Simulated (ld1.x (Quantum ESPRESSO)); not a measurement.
**Zn: generating and testing an ultrasoft potential**

Task: generate the file, and judge it by its errors in other configurations, its logarithmic derivatives, its ghosts and its cutoff.

The numbers are computed with ld1.x (Quantum ESPRESSO) 7.5 (PBE, scalar-relativistic, spin-unpolarised reference atom).

### Step 1. Settings

The settings as typed:

| Quantity | Value |
| --- | --- |
| element | zinc (Zn, Z = 30) |
| type | ultrasoft |
| frozen core | [Ne] |
| valence charge | 20 |
| reference configuration | 3s2 3p6 3d10 4s1 4p0 (charge +1) |
| partial waves | 3s (bound): rcut 0.90, rcutus 1.05 bohr; 4s (bound): rcut 0.90, rcutus 1.05 bohr; 3p (bound): rcut 1.00, rcutus 1.30 bohr; 4p (bound, empty): rcut 1.00, rcutus 1.30 bohr; 3d (bound): rcut 1.45, rcutus 1.55 bohr; 3d channel at -1.07 Ry: rcut 1.45, rcutus 1.55 bohr |
| local potential | all-electron potential smoothed inside 1.30 bohr (lloc = -1) |
| core correction | Bessel-smoothed model core inside 0.85 bohr |
| augmentation charge | PSQ, inside the norm-conserving radii |

### Step 2. Generating the potential

Zn.in reads:

```
 &input
   title='Zn', zed=30., rel=1, dft='PBE', iswitch=3,
   config='[Ar] 3d10 4s1 4p0',
   nld=3, rlderiv=1.70, eminld=-12.0, emaxld=5.0, deld=0.04
 /
 &inputp
   pseudotype=3, tm=.true., lloc=-1, rcloc=1.30,
   nlcc=.true., new_core_ps=.true., rcore=0.85,
   which_augfun='PSQ', rmatch_augfun_nc=.true.,
   file_pseudopw='Zn.UPF', file_wfcaegen='ae.wfc', file_wfcncgen='nc.wfc', file_beta='beta', file_chi='chi', file_wfcusgen='us.wfc'
 /
6
3S  1  0   2.00   0.00  0.90  1.05  0.0
4S  2  0   1.00   0.00  0.90  1.05  0.0
3P  2  1   6.00   0.00  1.00  1.30  0.0
4P  3  1   0.00   0.00  1.00  1.30  0.0
3D  3  2  10.00   0.00  1.45  1.55  0.0
3D  3  2   0.00  -1.07  1.45  1.55  0.0
 &test
   configts(1)='3s2 3p6 3d10 4s1 4p0'
 /
```

On the command line:

```console
ld1.x < Zn.in > Zn.out
```

The output, Zn.out (without the banner and most projector matrices):

```text
     Program LD1 v.7.5
     --------------------------- All-electron run ----------------------------

     Zn
     scalar relativistic calculation

     atomic number is 30.00
     dft =PBE   lsd =0 sic =0 latt =0  beta=0.20 tr2=1.0E-14
     Exchange-correlation= PBE
                           (   1   4   3   4   0   0   0)
     mesh =1201 r(mesh) =  99.36527 a.u. xmin = -7.00 dx = 0.01250
     1 Ry =  13.60569312 eV, c = 137.03599908

     n l     nl                  e(Ry)          e(Ha)          e(eV)
     1 0     1S 1( 2.00)      -700.8427      -350.4213     -9535.4506
     2 0     2S 1( 2.00)       -85.8347       -42.9173     -1167.8400
     2 1     2P 1( 6.00)       -74.4948       -37.2474     -1013.5532
     3 0     3S 1( 2.00)       -10.2090        -5.1045      -138.8999
     3 1     3P 1( 6.00)        -6.8416        -3.4208       -93.0845
     3 2     3D 1(10.00)        -1.4523        -0.7262       -19.7601
     4 0     4S 1( 1.00)        -1.0288        -0.5144       -13.9976
     4 1     4P 1( 0.00)        -0.5716        -0.2858        -7.7776

     final scf error:  7.7E-15 reached in  33 iterations

     Etot =   -3591.314101 Ry,   -1795.657050 Ha,  -48862.317563 eV

     Ekin =    3648.525534 Ry,    1824.262767 Ha,   49640.718766 eV
     Encl =   -8633.944473 Ry,   -4316.972237 Ha, -117470.798947 eV
     Eh   =    1536.713277 Ry,     768.356639 Ha,   20908.049269 eV
     Exc  =    -142.608439 Ry,     -71.304219 Ha,   -1940.286651 eV

     normalization and overlap integrals

     s(1S/1S) =  1.000000  <r> =   0.0503  <r2> =    0.0034  r(max) =   0.0329
     s(2S/2S) =  1.000000  <r> =   0.2262  <r2> =    0.0604  r(max) =   0.1894
     s(2P/2P) =  1.000000  <r> =   0.1983  <r2> =    0.0482  r(max) =   0.1513
     s(3S/3S) =  1.000000  <r> =   0.6813  <r2> =    0.5366  r(max) =   0.5908
     s(3P/3P) =  1.000000  <r> =   0.7137  <r2> =    0.6021  r(max) =   0.5908
     s(3D/3D) =  1.000000  <r> =   0.8969  <r2> =    1.0766  r(max) =   0.5691
     s(4S/4S) =  1.000000  <r> =   2.4011  <r2> =    6.6447  r(max) =   1.9864
     s(4P/4P) =  1.000000  <r> =   3.1548  <r2> =   11.5875  r(max) =   2.5505

     ------------------------ End of All-electron run ------------------------

     --------------------- Generating US pseudopotential ---------------------

      Generating local potential from pseudized AE potential:
      Matching radius rcloc =   1.3000

      Local pseudo, rcloc= 1.315 Estimated cut-off energy=    13.96 Ry

      Computing core charge for nlcc:

       r > 0.86 : true rho core
      Core charge pseudized with two Bessel functions
      Integrated core pseudo-charge :   0.05
      Wfc-us  3S rcutus= 1.050  Estimated cut-off energy=    48.20 Ry
      Wfc-us  4S rcutus= 1.050  Estimated cut-off energy=    96.33 Ry
      Wfc-us  3P rcutus= 1.315  Estimated cut-off energy=    49.52 Ry
      Wfc-us  4P rcutus= 1.315  Estimated cut-off energy=    93.96 Ry
      Wfc-us  3D rcutus= 1.566  Estimated cut-off energy=    47.97 Ry
      Wfc-us  3D rcutus= 1.566  Estimated cut-off energy=    55.27 Ry

     Q pseudized with Bessel functions
     Expected ecutrho=     433.4202 due to l1=  0   l2=  2

     ------------------- End of pseudopotential generation -------------------

     [... the all-electron block is printed once more ...]


     Computing logarithmic derivative in   1.69905
     Computing logarithmic derivative in   1.69905
     Computing the partial wave expansion
     R is outside the sphere for l=    0 j= 0.00
     R is outside the sphere for l=    0 j= 0.00
     R is outside the sphere for l=    1 j= 0.00
     R is outside the sphere for l=    1 j= 0.00
     R is outside the sphere for l=    2 j= 0.00
     R is outside the sphere for l=    2 j= 0.00

     ---------------------- Testing the pseudopotential ----------------------

     Zn
     scalar relativistic calculation

     atomic number is 30.00   valence charge is 20.00
     dft =PBE   lsd =0 sic =0 latt =0  beta=0.20 tr2=1.0E-14
     mesh =1201 r(mesh) =  99.36527 xmin = -7.00 dx = 0.01250

     n l     nl             e AE (Ry)        e PS (Ry)    De AE-PS (Ry)
     1 0     3S   1( 2.00)      -10.20896      -10.20891       -0.00004
     2 1     3P   1( 6.00)       -6.84159       -6.84155       -0.00004
     3 2     3D   1(10.00)       -1.45234       -1.45231       -0.00003
     2 0     4S   1( 1.00)       -1.02881       -1.02879       -0.00001
     3 1     4P   1( 0.00)       -0.57164       -0.57163       -0.00001

     eps = 5.0E-17  iter =  6

     Etot =   -3591.314101 Ry,   -1795.657050 Ha,  -48862.317563 eV
     Etotps =  -448.139732 Ry,    -224.069866 Ha,   -6097.251669 eV

     Ekin =      74.539275 Ry,      37.269637 Ha,    1014.158495 eV
     Encl =    -907.070041 Ry,    -453.535021 Ha,  -12341.316625 eV
     Ehrt =     383.322490 Ry,     191.661245 Ha,    5215.368169 eV
     Ecxc =     -40.512188 Ry,     -20.256094 Ha,    -551.196398 eV
     (Ecc =      -0.037346 Ry,      -0.018673 Ha,      -0.508122 eV)
     Epseu=      41.580733 Ry,      20.790366 Ha,     565.734691 eV

     ---------------------- End of pseudopotential test ----------------------
```

Wall time 1.6 s (1 thread of Neoverse-V2, shared host). This counts the later configuration tests of the new file too.

Partial waves on a coarse radial grid (AE all-electron, PS pseudo):

```
r (bohr)    4p AE    4p PS   3d AE   3d PS
   0.078  -0.1129   0.0320  0.0705  0.0011
   0.155  -0.1166   0.1194  0.2927  0.0085
   0.232  -0.0179   0.2432  0.5524  0.0275
   0.310   0.0961   0.3787  0.7719  0.0623
   0.388   0.1791   0.4953  0.9225  0.1139
   0.465   0.2202   0.5683  1.0065  0.1804
   0.542   0.2249   0.5858  1.0386  0.2585
   0.620   0.2018   0.5450  1.0333  0.3443
   0.698   0.1599   0.4549  1.0032  0.4298
   0.775   0.1074   0.3347  0.9590  0.5074
   0.852   0.0492   0.2035  0.9071  0.5722
   0.930  -0.0120   0.0769  0.8511  0.6201
   1.008  -0.0729  -0.0315  0.7944  0.6477
   1.085  -0.1311  -0.1168  0.7397  0.6549
   1.162  -0.1863  -0.1835  0.6871  0.6443
   1.240  -0.2387  -0.2386  0.6366  0.6189
   1.318  -0.2872  -0.2872  0.5890  0.5837
   1.395  -0.3312  -0.3312  0.5452  0.5443
   1.472  -0.3712  -0.3712  0.5043  0.5044
   1.550  -0.4077  -0.4077  0.4659  0.4659
   1.628  -0.4405  -0.4405  0.4303  0.4303
   1.705  -0.4692  -0.4692  0.3977  0.3977
   1.782  -0.4944  -0.4944  0.3676  0.3676
   1.860  -0.5167  -0.5167  0.3394  0.3394
   1.938  -0.5358  -0.5358  0.3132  0.3132
   2.015  -0.5518  -0.5518  0.2894  0.2894
```

### Step 3. Transferability test

Zn.test.in reads:

```
 &input
   title='Zn', zed=30., rel=1, dft='PBE', iswitch=2,
   config='[Ar] 3d10 4s1 4p0'
 /
 &test
   file_pseudo='Zn.UPF', nconf=8,
   configts(1)='3s2 3p6 3d10 4s1 4p0',
   configts(2)='3s2 3p6 3d10 4s2 4p0',
   configts(3)='3s2 3p6 3d10 4s0 4p0',
   configts(4)='3s2 3p6 3d9 4s0 4p0',
   configts(5)='3s2 3p6 3d10 4s0 4p1',
   configts(6)='3s2 3p6 3d10 4s0 4p2',
   configts(7)='3s2 3p6 3d8 4s0 4p0',
   configts(8)='3s2 3p6 3d9 4s2 4p0'
 /
```

On the command line:

```console
ld1.x < Zn.test.in > Zn.test.out
```

Zn.test.out, the pseudopotential blocks, each with the warnings that came before it:

```text
     ---------------------- Testing the pseudopotential ----------------------

     Zn
     scalar relativistic calculation

     atomic number is 30.00   valence charge is 20.00
     dft =PBE   lsd =0 sic =0 latt =0  beta=0.20 tr2=1.0E-14
     mesh =1201 r(mesh) =  99.36527 xmin = -7.00 dx = 0.01250

     n l     nl             e AE (Ry)        e PS (Ry)    De AE-PS (Ry)
     1 0     3S   1( 2.00)      -10.20896      -10.20891       -0.00004
     2 1     3P   1( 6.00)       -6.84159       -6.84155       -0.00004
     3 2     3D   1(10.00)       -1.45234       -1.45231       -0.00003
     2 0     4S   1( 1.00)       -1.02881       -1.02879       -0.00001
     3 1     4P   1( 0.00)       -0.57164       -0.57163       -0.00001

     eps = 4.9E-17  iter =  6

     Etot =   -3591.314101 Ry,   -1795.657050 Ha,  -48862.317563 eV
     Etotps =  -448.139732 Ry,    -224.069866 Ha,   -6097.251669 eV

     Ekin =      74.539275 Ry,      37.269637 Ha,    1014.158495 eV
     Encl =    -907.070041 Ry,    -453.535021 Ha,  -12341.316625 eV
     Ehrt =     383.322490 Ry,     191.661245 Ha,    5215.368169 eV
     Ecxc =     -40.512188 Ry,     -20.256094 Ha,    -551.196398 eV
     (Ecc =      -0.037346 Ry,      -0.018673 Ha,      -0.508122 eV)
     Epseu=      41.580733 Ry,      20.790366 Ha,     565.734691 eV

     ---------------------- End of pseudopotential test ----------------------

     ---------------------- Testing the pseudopotential ----------------------

     Zn
     [...]
     n l     nl             e AE (Ry)        e PS (Ry)    De AE-PS (Ry)
     1 0     3S   1( 2.00)       -9.49837       -9.49522       -0.00316
     2 1     3P   1( 6.00)       -6.12995       -6.12711       -0.00284
     3 2     3D   1(10.00)       -0.74529       -0.74175       -0.00353
     2 0     4S   1( 2.00)       -0.43941       -0.43956        0.00015
     3 1     4P   1( 0.00)       -0.08200       -0.08169       -0.00031

     eps = 3.8E-16  iter = 11

     Etot =   -3592.040867 Ry,   -1796.020433 Ha,  -48872.205716 eV
     Etotps =  -448.866623 Ry,    -224.433312 Ha,   -6107.141528 eV
     dEtot_ae =      -0.726766 Ry
     dEtot_ps =      -0.726891 Ry,   Delta E=       0.000125 Ry

     [...]
     ---------------------- End of pseudopotential test ----------------------

     ---------------------- Testing the pseudopotential ----------------------

     Zn
     [...]
     n l     nl             e AE (Ry)        e PS (Ry)    De AE-PS (Ry)
     1 0     3S   1( 2.00)      -11.03312      -11.03780        0.00468
     2 1     3P   1( 6.00)       -7.66650       -7.67076        0.00426
     3 2     3D   1(10.00)       -2.26787       -2.27337        0.00549  !
     2 0     4S   1( 0.00)       -1.69262       -1.69304        0.00043
     3 1     4P   1( 0.00)       -1.15083       -1.15411        0.00328

     eps = 5.0E-16  iter =  9

     Etot =   -3589.958585 Ry,   -1794.979293 Ha,  -48843.874834 eV
     Etotps =  -446.783964 Ry,    -223.391982 Ha,   -6078.805502 eV
     dEtot_ae =       1.355516 Ry
     dEtot_ps =       1.355768 Ry,   Delta E=      -0.000253 Ry

     [...]
     ---------------------- End of pseudopotential test ----------------------

     ---------------------- Testing the pseudopotential ----------------------

     Zn
     [...]
     n l     nl             e AE (Ry)        e PS (Ry)    De AE-PS (Ry)
     1 0     3S   1( 2.00)      -12.57409      -12.53469       -0.03939  !
     2 1     3P   1( 6.00)       -9.19206       -9.15395       -0.03812  !
     3 2     3D   1( 9.00)       -3.72772       -3.69189       -0.03583  !
     2 0     4S   1( 0.00)       -2.61361       -2.61743        0.00382
     3 1     4P   1( 0.00)       -1.95828       -2.00420        0.04593  !

     eps = 2.0E-16  iter =  9

     Etot =   -3586.979404 Ry,   -1793.489702 Ha,  -48803.341013 eV
     Etotps =  -443.816382 Ry,    -221.908191 Ha,   -6038.429502 eV
     dEtot_ae =       4.334696 Ry
     dEtot_ps =       4.323349 Ry,   Delta E=       0.011347 Ry

     [...]
     ---------------------- End of pseudopotential test ----------------------

     ---------------------- Testing the pseudopotential ----------------------

     Zn
     [...]
     n l     nl             e AE (Ry)        e PS (Ry)    De AE-PS (Ry)
     1 0     3S   1( 2.00)      -10.34465      -10.34768        0.00303
     2 1     3P   1( 6.00)       -6.97744       -6.98262        0.00518  !
     3 2     3D   1(10.00)       -1.58374       -1.59044        0.00670  !
     2 0     4S   1( 0.00)       -1.11084       -1.11768        0.00684  !
     3 1     4P   1( 1.00)       -0.63824       -0.62778       -0.01046  !

     eps = 2.0E-16  iter = 15

     Etot =   -3590.849298 Ry,   -1795.424649 Ha,  -48855.993599 eV
     Etotps =  -447.665723 Ry,    -223.832861 Ha,   -6090.802446 eV
     dEtot_ae =       0.464803 Ry
     dEtot_ps =       0.474009 Ry,   Delta E=      -0.009206 Ry

     [...]
     ---------------------- End of pseudopotential test ----------------------

     ---------------------- Testing the pseudopotential ----------------------

     Zn
     [...]
     n l     nl             e AE (Ry)        e PS (Ry)    De AE-PS (Ry)
     1 0     3S   1( 2.00)       -9.80112       -9.81454        0.01342  !
     2 1     3P   1( 6.00)       -6.43349       -6.44972        0.01623  !
     3 2     3D   1(10.00)       -1.04121       -1.05867        0.01747  !
     2 0     4S   1( 0.00)       -0.62419       -0.63913        0.01494  !
     3 1     4P   1( 2.00)       -0.21038       -0.20822       -0.00216

     eps = 6.8E-15  iter = 16

     Etot =   -3591.264871 Ry,   -1795.632436 Ha,  -48861.647761 eV
     Etotps =  -448.075048 Ry,    -224.037524 Ha,   -6096.371602 eV
     dEtot_ae =       0.049230 Ry
     dEtot_ps =       0.064684 Ry,   Delta E=      -0.015454 Ry

     [...]
     ---------------------- End of pseudopotential test ----------------------

     Warning: n=3, l=2 expected 0 nodes, found 1
     ---------------------- Testing the pseudopotential ----------------------

     Zn
     [...]
     n l     nl             e AE (Ry)        e PS (Ry)    De AE-PS (Ry)
     1 0     3S   1( 2.00)      -14.31628      -14.21286       -0.10342  !
     2 1     3P   1( 6.00)      -10.91508      -10.81487       -0.10020  !
     3 2     3D   1( 8.00)       -5.39104       -5.28813       -0.10292  !
     2 0     4S   1( 0.00)       -3.64200       -3.64169       -0.00031
     3 1     4P   1( 0.00)       -2.88474       -2.95184        0.06710  !

     eps = 7.9E-15  iter = 12

     Etot =   -3582.436132 Ry,   -1791.218066 Ha,  -48741.526649 eV
     Etotps =  -439.341518 Ry,    -219.670759 Ha,   -5977.545874 eV
     dEtot_ae =       8.877968 Ry
     dEtot_ps =       8.798214 Ry,   Delta E=       0.079755 Ry

     [...]
     ---------------------- End of pseudopotential test ----------------------

     ---------------------- Testing the pseudopotential ----------------------

     Zn
     [...]
     n l     nl             e AE (Ry)        e PS (Ry)    De AE-PS (Ry)
     1 0     3S   1( 2.00)      -10.75763      -10.71979       -0.03785  !
     2 1     3P   1( 6.00)       -7.37658       -7.34047       -0.03611  !
     3 2     3D   1( 9.00)       -1.93404       -1.89804       -0.03599  !
     2 0     4S   1( 2.00)       -1.16804       -1.17017        0.00213
     3 1     4P   1( 0.00)       -0.65977       -0.67372        0.01395  !

     eps = 7.8E-15  iter = 13

     Etot =   -3590.725187 Ry,   -1795.362593 Ha,  -48854.304978 eV
     Etotps =  -447.568045 Ry,    -223.784023 Ha,   -6089.473475 eV
     dEtot_ae =       0.588914 Ry
     dEtot_ps =       0.571687 Ry,   Delta E=       0.017227 Ry

     [...]
     ---------------------- End of pseudopotential test ----------------------
```

Energies count from the reference configuration 3s2 3p6 3d10 4s1 4p0; the error is all-electron less pseudo. A star marks tests that logged a warning.

```tsv
valence configuration	charge	ΔE all-electron (eV)	error AE − PS (meV)
3s2 3p6 3d10 4s2 4p0	0	-9.888	+1.7
3s2 3p6 3d10 4s0 4p0	+2	18.443	-3.4
3s2 3p6 3d9 4s0 4p0	+3	58.977	+154
3s2 3p6 3d10 4s0 4p1	+1	6.324	-125
3s2 3p6 3d10 4s0 4p2	0	0.670	-210
3s2 3p6 3d8 4s0 4p0 *	+4	120.791	+1085
3s2 3p6 3d9 4s2 4p0	+1	8.013	+234
```

### Step 4. Scattering by logarithmic derivatives

Taken from the files of the generation run. The phase is arctan(r·u′/u) with u = r·R, unwrapped, with energies in Ry. A pole is an energy at which the radial function vanishes at the test radius. The pseudo phase is shifted by a multiple of π to meet the all-electron one at the reference energy. Levels narrower than the energy grid can be missing from the poles. The last column is the largest difference on the grid between −1 and +1 Ry.

```tsv
channel	radius (bohr)	reference (Ry)	poles AE	poles PS	window around the reference with phases within 0.05 rad (Ry)	largest difference near zero (rad)
s	1.70	-1.03	-10.12	-10.12	the whole range	0.001
p	1.70	-0.57	-6.68	-6.68	the whole range	0.004
d	1.70	-1.45	-0.96	-0.96	below 3.4	0.000
```

Phases (rad) along the scan:

```
E (Ry)    p AE    p PS    d AE    d PS
-12.00   1.383   1.383   1.399   1.399
-11.52   1.377   1.377   1.395   1.395
-11.04   1.371   1.371   1.391   1.392
-10.56   1.365   1.365   1.387   1.387
-10.08   1.357   1.357   1.383   1.383
 -9.60   1.348   1.347   1.378   1.378
 -9.12   1.336   1.336   1.373   1.373
 -8.64   1.321   1.321   1.367   1.367
 -8.16   1.297   1.297   1.360   1.361
 -7.68   1.250   1.249   1.353   1.354
 -7.20   1.037   1.036   1.346   1.346
 -6.72  -1.538  -1.538   1.337   1.337
 -6.24  -1.722  -1.722   1.327   1.327
 -5.76  -1.771  -1.771   1.315   1.316
 -5.28  -1.800  -1.800   1.302   1.302
 -4.80  -1.823  -1.823   1.285   1.286
 -4.32  -1.845  -1.845   1.265   1.265
 -3.84  -1.868  -1.868   1.238   1.238
 -3.36  -1.893  -1.894   1.199   1.199
 -2.88  -1.923  -1.923   1.137   1.137
 -2.40  -1.959  -1.959   1.011   1.011
 -1.92  -2.003  -2.003   0.570   0.569
 -1.44  -2.059  -2.060  -1.077  -1.077
 -0.96  -2.136  -2.136  -1.573  -1.573
 -0.48  -2.243  -2.243  -1.717  -1.717
  0.00  -2.402  -2.402  -1.799  -1.799
  0.48  -2.646  -2.647  -1.864  -1.864
  0.96  -3.007  -3.011  -1.929  -1.928
  1.44  -3.444  -3.452  -2.003  -2.002
  1.92  -3.823  -3.833  -2.098  -2.095
  2.40  -4.085  -4.095  -2.231  -2.223
  2.88  -4.255  -4.264  -2.434  -2.414
  3.36  -4.369  -4.379  -2.755  -2.710
  3.84  -4.450  -4.460  -3.210  -3.132
  4.32  -4.510  -4.520  -3.672  -3.583
  4.80  -4.556  -4.567  -4.001  -3.925
```

### Step 5. Plane-wave convergence, by spherical Bessel functions

A separate test, outside the generator: the pseudo-atom's Hamiltonian at the reference potential is diagonalised in spherical Bessel functions j_l(qr) that vanish at 20 bohr, with q² up to the cutoff.

All-electron valence levels (Ry): 3s -10.2090, 4s -1.0288, 3p -6.8416, 4p -0.5716, 3d -1.4523. The lowest levels of each channel (Ry) by cutoff; the last column sums, over occupied levels, occupation times the distance from the level at 400 Ry. A positive value at high cutoff is not a bound level.

```csv
cutoff (Ry),s #1,s #2,p #1,p #2,d #1,f #1,Σ f·Δε (mRy)
8,-7.9473,-0.7736,-4.4851,-0.3953,-0.2368,-0.0495,31073.2
15,-9.3992,-0.8992,-6.2452,-0.4659,-0.6178,-0.0495,13672.8
25,-10.0242,-0.9699,-6.7366,-0.4957,-1.3079,-0.0495,2502.8
40,-10.1950,-1.0069,-6.8337,-0.5147,-1.4506,-0.0495,115.1
50,-10.2071,-1.0182,-6.8404,-0.5315,-1.4517,-0.0495,28.2
70,-10.2082,-1.0272,-6.8410,-0.5665,-1.4522,-0.0495,8.0
100,-10.2089,-1.0287,-6.8415,-0.5709,-1.4523,-0.0495,1.3
110,-10.2089,-1.0287,-6.8415,-0.5712,-1.4523,-0.0495,0.9
140,-10.2090,-1.0288,-6.8416,-0.5715,-1.4523,-0.0495,0.4
400,-10.2090,-1.0288,-6.8416,-0.5716,-1.4524,-0.0495,0.0
```

The sum stays within 10 mRy from 70 Ry and within 1 mRy from 110 Ry. The sum leaves out empty levels, which can need more. Ghost test: no level below the all-electron spectrum of its channel (s, p, d, f tested).

### Step 6. What came out

| quantity | value |
| --- | --- |
| cutoffs for 10 and 1 mRy, occupied levels | 70 Ry and 110 Ry |
| bound ghosts | none found |
| largest test error (AE − PS) | +1085 meV, for 3s2 3p6 3d8 4s0 4p0 (this test logged a warning) |
| largest phase difference near zero energy, channels read | 0.004 rad |
| lowest eigenvalue of the overlap (Bessel basis) | 0.105 (p) |
| density cutoff estimated by the generator | 433 Ry |

**Reading.** By total energies transferability is poor: the largest error is 1085 meV on 120.8 eV, for 3s2 3p6 3d8 4s0 4p0. That test lies far up in energy; among those under 40 eV, nearer to bonding, the largest error is 234 meV. It counts as of middling hardness, with 70 Ry needed at the looser tolerance. The slowest occupied level is 4s: taken alone it needs 80 Ry to come within 1 mRy, against 60 Ry for 3s. The Bessel-basis test finds no level below the valence levels. Near zero energy the phases of the channels with partial waves agree within 0.004 rad.
